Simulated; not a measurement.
CH4Si, SMILES C[SiH]: the interaction energy of a dimer with the counterpoise correction, run with the program's Python interface.

Script `dimer_ch4si.py`:
```python
'''Binding of a CH4Si dimer at a trial geometry.'''

import dft as az

BASIS = 'def2-SVPD'
XC = 'HF'

FIRST = [
    ('C', (-0.1429, -0.3847, -0.4389)),
    ('Si', (0.7686, 0.3435, 1.0629)),
    ('H', (-1.1999, -0.5169, -0.2179)),
    ('H', (0.2675, -1.3506, -0.7158)),
    ('H', (-0.0578, 0.2776, -1.298)),
    ('H', (0.3644, 1.6311, 1.6077)),
]
SECOND = [
    ('C', (-2.9758, 4.7752, 0.2819)),
    ('Si', (-1.7473, 3.4502, 0.875)),
    ('H', (-2.501, 5.4453, -0.4317)),
    ('H', (-3.3411, 5.3706, 1.1126)),
    ('H', (-3.8321, 4.3141, -0.2059)),
    ('H', (-1.1252, 2.5504, -0.0849)),
]

def energy(atoms, ghosts=()):
    molecule = az.Crystal.molecule()
    for symbol, xyz in atoms:
        molecule = molecule.atom(symbol, xyz)
    calc = (
        molecule.calculation()
        .basis(gaussian=BASIS)
        .functional(XC)
        .scf(lower_state_search='off')
    )
    deck = calc.input()
    if ghosts:
        deck = deck.set(az.key.basis.gaussian.ghost_atoms, [{'symbol': s, 'position_ang': list(xyz)} for s, xyz in ghosts])
    return az.Session.from_dict(deck).plan().execute().report['free_energy_ev']

# monomers in their own basis and in the basis of the dimer
both = energy(FIRST + SECOND)
alone = energy(FIRST) + energy(SECOND)
ghosted = energy(FIRST, SECOND) + energy(SECOND, FIRST)
print(f'dimer {both:.6f} eV')
print(f'interaction, uncorrected   {96.485332 * (both - alone):8.3f} kJ/mol')
print(f'interaction, counterpoise  {96.485332 * (both - ghosted):8.3f} kJ/mol')
print(f'basis-set superposition    {96.485332 * (alone - ghosted):8.3f} kJ/mol')
```

How large is the interaction at this pose, and how much of it is basis-set superposition?

Uncorrected it is 15.293 kJ/mol, with the counterpoise correction 18.029 kJ/mol; the difference, 2.736 kJ/mol, is the superposition error. In this basis both values are repulsive.

What the script printed:

Running `python dimer_ch4si.py` prints:
```text
dimer -17901.033828 eV
interaction, uncorrected     15.293 kJ/mol
interaction, counterpoise    18.029 kJ/mol
basis-set superposition       2.736 kJ/mol
```

Caveats:
- These settings explore the input space; basis and method may be short of convergence.
- The dimer is a generated trial pose of unrelaxed monomers, not a minimum, so the figure is no binding energy, and the basis set is small.
- Hartree-Fock leaves correlation out, so bond, atomisation and ionisation energies come out well too low.
- This level lacks the dispersion part of the attraction (electrostatics and induction are there), which can decide the sign where the interaction is weak.
- Finished in 4.2 s on 1 thread of Arm Neoverse V2, with other jobs on the host, peak memory 0.3 GiB.
